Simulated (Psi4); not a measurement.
# SiCNCl2 (SMILES N#C[Si](Cl)Cl): UM06-2X/def2-SVP

What is the vertical doublet–quartet gap of SiCNCl2 at UM06-2X/def2-SVP? 

The results are computed with Psi4 1.11.

4 further runs of the same task are left out: 3 that didn't finish, 1 set aside as unsound or not needed. Runs told in other sessions of the task aren't counted.

## (1) The molecule

The species is SiCNCl2 (5 atoms), meant as a doublet with charge 0. SMILES: `N#C[Si](Cl)Cl`. The coordinates come from a PBE0-D4/def2-TZVP relaxation.

Bond lengths: N1–C2 1.153 Å, C2–Si3 1.837 Å, Si3–Cl4 2.030 Å, Si3–Cl5 2.030 Å. Angles: N1–C2–Si3 173.8°, C2–Si3–Cl4 108.0°, C2–Si3–Cl5 108.0°, Cl4–Si3–Cl5 112.0°.

## (2) Energy and gradient at UM06-2X/def2-SVP

job.json reads:

```json
{
  "schema_name": "qcschema_input",
  "schema_version": 1,
  "molecule": {
    "schema_name": "qcschema_molecule",
    "schema_version": 2,
    "symbols": ["N", "C", "Si", "Cl", "Cl"],
    "geometry": [2.27069491, -2.49689513, 2.82230597, 1.28463582, -1.34359527, 1.25780171, -0.03741658, 0.34411913, -1.47360843, -3.69044615, -0.75078819, -1.8857577, 0.26664036, 4.10788665, -0.79897621],
    "molecular_charge": 0,
    "molecular_multiplicity": 2,
    "fix_symmetry": "c1"
  },
  "driver": "gradient",
  "model": {
    "method": "m06-2x",
    "basis": "def2-SVP"
  },
  "keywords": {
    "reference": "uks",
    "puream": true,
    "e_convergence": 1e-09,
    "d_convergence": 1e-08,
    "scf_type": "pk",
    "dft_radial_points": 99,
    "dft_spherical_points": 590,
    "maxiter": 100,
    "scf_properties": ["WIBERG_LOWDIN_INDICES", "MULLIKEN_CHARGES", "LOWDIN_CHARGES"]
  }
}
```

Launch:

```bash
psi4 --qcschema job.json -n 1 --memory 2200MB
```

stdout:

```text
[...]
  Running in c1 symmetry.
[...]
  Nuclear repulsion =  295.386725426403871
[...]
  Multiplicity = 2
[...]
  Nalpha       = 31
  Nbeta        = 30
[...]
    Number of basis functions: 82
[...]
   @UKS iter   1: -1302.11590478727635   -3.29449e-01   5.85658e-03 ADIIS/DIIS
[...]
   @UKS iter  15: -1302.26535930535670   -1.63709e-11   9.46167e-09 DIIS
[...]
   @S^2 Observed:                7.526246863E-01
[...]
  @UKS Final Energy: -1302.26535930535670
   => Energetics <=
    Nuclear Repulsion Energy =            295.3867254264038706
    One-Electron Energy =               -2383.8549988880331512
    Two-Electron Energy =                 828.7691407981034217
    DFT Exchange-Correlation Energy =     -42.5662266418306459
    Empirical Dispersion Energy =           0.0000000000000000
    VV10 Nonlocal Energy =                  0.0000000000000000
    Total Energy =                      -1302.2653593053566965
  UHF NO Occupations:
  HONO-2 :   29  A 1.9998418
  HONO-1 :   30  A 1.9991615
[...]
 Multipole Moments:
 ------------------------------------------------------------------------------------
     Multipole            Electronic (a.u.)      Nuclear  (a.u.)        Total (a.u.)
 ------------------------------------------------------------------------------------
 L = 1.  Multiply by 2.5417464519 to convert [e a0] to [Debye]
 Dipole X            :         -1.3054318            1.0854580           -0.2199738
 Dipole Y            :          1.4058325           -1.0308961            0.3749364
 Dipole Z            :         -1.5315115            0.6563652           -0.8751463
 Magnitude           :                                                    0.9771627
[...]
  Mulliken Charges: (a.u.)
   Center  Symbol    Alpha    Beta     Spin     Total
       1     N     3.53775  3.47619  0.06156 -0.01395
       2     C     3.12510  3.13145 -0.00636 -0.25655
       3    SI     7.06968  6.27961  0.79007  0.65071
       4    CL     8.63373  8.55637  0.07737 -0.19010
       5    CL     8.63374  8.55637  0.07737 -0.19011
   Total alpha = 31.00000, Total beta = 30.00000, Total charge = -0.00000
  Lowdin Charges: (a.u.)
   Center  Symbol    Alpha    Beta     Spin     Total
       1     N     3.53258  3.47711  0.05548 -0.00969
[...]
  -Total Gradient:
     Atom            X                  Y                   Z
    ------   -----------------  -----------------  -----------------
       1       -0.003297966749     0.003987963720    -0.005827526596
       2        0.001192849055    -0.001098281211     0.000578572100
       3       -0.004420897084     0.002078340482     0.006771397379
       4        0.006500483482     0.001552835911     0.000093898016
       5       -0.000028508135    -0.006457404170    -0.001697426500
[...]
```

The result, in JSON:

```text
{
 "driver": "gradient",
 "model": {
  "method": "m06-2x",
  "basis": "def2-SVP"
 },
 "success": true,
 "return_result": [-0.003297966749395531, 0.003987963720204768, -0.005827526596439037, 0.0011928490550452697, -0.001098281211312252, 0.0005785721001189126, -0.0044208970836936215, 0.002078340482170052, 0.006771397378990962, 0.00650048348237281, 0.0015528359111307843, 9.389801636707461e-05, -2.8508135168791096e-05, -0.006457404170361503, -0.0016974264999912864],
 "properties": {
  "calcinfo_nbasis": 82,
  "calcinfo_nmo": 82,
  "calcinfo_nalpha": 31,
  "calcinfo_nbeta": 30,
  "calcinfo_natom": 5,
  "nuclear_repulsion_energy": 295.38672542640387,
  "return_energy": -1302.2653593053567,
  "return_gradient": [-0.003297966749395531, 0.003987963720204768, -0.005827526596439037, 0.0011928490550452697, -0.001098281211312252, 0.0005785721001189126, -0.0044208970836936215, 0.002078340482170052, 0.006771397378990962, 0.00650048348237281, 0.0015528359111307843, 9.389801636707461e-05, -2.8508135168791096e-05, -0.006457404170361503, -0.0016974264999912864],
  "scf_one_electron_energy": -2383.854998888033,
  "scf_two_electron_energy": 828.7691407981034,
  "scf_xc_energy": -42.566226641830646,
  "scf_dipole_moment": [-0.21997377047363287, 0.37493641139134404, -0.875146332337857],
  "scf_total_energy": -1302.2653593053567,
  "scf_total_gradient": [-0.003297966749395531, 0.003987963720204768, -0.005827526596439037, 0.0011928490550452697, -0.001098281211312252, 0.0005785721001189126, -0.0044208970836936215, 0.002078340482170052, 0.006771397378990962, 0.00650048348237281, 0.0015528359111307843, 9.389801636707461e-05, -2.8508135168791096e-05, -0.006457404170361503, -0.0016974264999912864],
  "scf_iterations": 15
 }
}
```

It took 22 s on 1 thread of Intel Xeon 6975P-C (Granite Rapids), shared host; peak memory 1.5 GiB.

## (3) The quartet at the same level

job.py reads:

```python
import psi4

psi4.set_memory('2200 MB')
psi4.set_num_threads(1)
psi4.set_output_file('psi4.out', False)

geom = psi4.geometry("""
0 4
N      1.201600    -1.321300     1.493500
C      0.679800    -0.711000     0.665600
Si    -0.019800     0.182100    -0.779800
Cl    -1.952900    -0.397300    -0.997900
Cl     0.141100     2.173800    -0.422800
symmetry c1
no_reorient
no_com
""")

options = {'reference': 'uks', 'puream': True, 'e_convergence': 1e-09, 'd_convergence': 1e-08, 'scf_type': 'pk', 'dft_radial_points': 99, 'dft_spherical_points': 590, 'maxiter': 100}
psi4.set_options(options)

energy_value, wavefunction = psi4.gradient("m06-2x/def2-SVP", return_wfn=True)
print('gradient / Eh bohr^-1')
print(energy_value.np.round(6))
print(f'energy = {wavefunction.energy():.10f} Eh')
```

Launch:

```bash
python job.py
```

psi4.out, cut to the lines that bear on the results:

```text
[...]
  Running in c1 symmetry.
[...]
  Nuclear repulsion =  295.386725315522369
[...]
  Multiplicity = 4
[...]
  Nalpha       = 32
  Nbeta        = 29
[...]
    Number of basis functions: 82
[...]
   @UKS iter   1: -1301.55058636456420    2.35869e-01   9.13871e-03 DIIS/ADIIS
[...]
   @UKS iter  17: -1302.03744177524277   -1.81899e-12   4.62678e-09 DIIS
[...]
   @S^2 Observed:                3.756149018E+00
[...]
  @UKS Final Energy: -1302.03744177524277
   => Energetics <=
    Nuclear Repulsion Energy =            295.3867253155223693
    One-Electron Energy =               -2383.8108108362262101
    Two-Electron Energy =                 828.9514205341226898
    DFT Exchange-Correlation Energy =     -42.5647767886615327
    Empirical Dispersion Energy =           0.0000000000000000
    VV10 Nonlocal Energy =                  0.0000000000000000
    Total Energy =                      -1302.0374417752427689
  UHF NO Occupations:
  HONO-2 :   30  A 1.0000000
  HONO-1 :   31  A 1.0000000
[...]
 Multipole Moments:
 ------------------------------------------------------------------------------------
     Multipole            Electronic (a.u.)      Nuclear  (a.u.)        Total (a.u.)
 ------------------------------------------------------------------------------------
 L = 1.  Multiply by 2.5417464519 to convert [e a0] to [Debye]
 Dipole X            :         35.1424914          -35.1258513            0.0166401
 Dipole Y            :        -36.2586982           36.3485041            0.0898059
 Dipole Z            :         38.5061462          -38.9680424           -0.4618962
 Magnitude           :                                                    0.4708398
[...]
  -Total Gradient:
     Atom            X                  Y                   Z
    ------   -----------------  -----------------  -----------------
       1       -0.127539212640     0.149905452503    -0.205630679381
       2        0.128722417026    -0.153459785582     0.217190518834
       3       -0.021953546931     0.021289926650    -0.015263370501
       4        0.016134260986    -0.001731818532     0.003386895234
       5        0.004567554178    -0.015922665822     0.000210401017
[...]
```

On the terminal:

```text
gradient / Eh bohr^-1
[[-1.27539e-01  1.49905e-01 -2.05631e-01]
 [ 1.28722e-01 -1.53460e-01  2.17191e-01]
 [-2.19540e-02  2.12900e-02 -1.52630e-02]
 [ 1.61340e-02 -1.73200e-03  3.38700e-03]
 [ 4.56800e-03 -1.59230e-02  2.10000e-04]]
energy = -1302.0374417752 Eh
```

Run time: 23 s. Hardware: 1 thread of Intel Xeon 6975P-C (Granite Rapids), shared host; peak memory 1.5 GiB.

## (4) What came out

Level: UM06-2X/def2-SVP.

```
                                        quantity           value
                           doublet: total energy  -1302.26536 Eh
                          doublet: dipole moment          2.48 D
     doublet: HOMO energy (highest over α and β)        -8.38 eV
      doublet: LUMO energy (lowest over α and β)        -3.04 eV
                                   doublet: ⟨S²⟩           0.753
               doublet: largest force on an atom      0.429 eV/Å
                           quartet: total energy  -1302.03744 Eh
                          quartet: dipole moment          1.20 D
     quartet: HOMO energy (highest over α and β)        -5.62 eV
      quartet: LUMO energy (lowest over α and β)        -5.59 eV
                                   quartet: ⟨S²⟩           3.756
               quartet: largest force on an atom     15.193 eV/Å
vertical energy of the quartet above the doublet        6.202 eV
```

In words: At this shape the quartet lies 6.20 eV (143 kcal/mol) above the doublet. The largest force (doublet) is 0.43 eV/Å: the shape isn't a stationary point for this species at this level. Mulliken charges (doublet) run from -0.26 on C2 to +0.65 on Si3.
